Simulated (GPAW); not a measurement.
Crystal: SrB3Pt.

```
Sr B Pt
1.0
     4.54056    0.00000    0.00000
     0.00000    4.54056    0.00000
     0.00000    0.00000    4.54056
Sr B Pt
1 3 1
Cartesian
  0.0000 0.0000 0.0000
  2.2703 0.0000 0.0000
  0.0000 2.2703 0.0000
  0.0000 0.0000 2.2703
  2.2703 2.2703 2.2703
```

The cell was built by a generator and needn't be a form met in nature.

| Item | Value |
| --- | --- |
| Program | GPAW 26.7.0 |
| Task | relaxation of cell and atoms |
| Functional | PBEsol |
| Potentials or basis | PAW data sets generated in the run's folder for this functional |
| Cutoff | 800 eV |
| Basis | pw |
| k mesh | 5 × 5 × 5 |
| Occupations | fermi-dirac, width 0.05 eV |
| Spin | no spin polarisation |

At the start: pressure -1.9 GPa; volume 18.72 Å³/atom.

How do energy, volume and symmetry change on relaxing?

Over 4 steps the energy falls by 13.8 meV/atom and the volume is 16.87 Å³/atom (-9.9 %); space group Pm-3m (No. 221, to 0.05 Å).

Step by step:
| step | energy change (eV) | largest force (eV/Å) | pressure (GPa) | volume (Å³) |
| --- | --- | --- | --- | --- |
| 1 | 0.0000 | 0.0000 | -1.91 | 93.61 |
| 2 | -0.0020 | 0.0000 | -1.88 | 93.43 |
| 3 | -0.0669 | 0.0000 | 0.37 | 82.87 |
| 4 | -0.0688 | 0.0000 | -0.19 | 84.36 |

Final structure:
```xyz
5
Lattice="4.3858 0.0000 0.0000 0.0000 4.3858 0.0000 0.0000 0.0000 4.3858" Properties=species:S:1:pos:R:3 pbc="T T T"
Sr    0.0000    0.0000    0.0000
B     2.1929    0.0000    0.0000
B     0.0000    2.1929    0.0000
B     0.0000    0.0000    2.1929
Pt    2.1929    2.1929    2.1929
```

Caveat: the real-space grid changes only in steps as the cell moves.

Timing: the PBEsol cell relaxation behind this (5 atoms in its input) took 2.4 min on one thread of Arm Neoverse V1. The host was shared, so the time is rough.
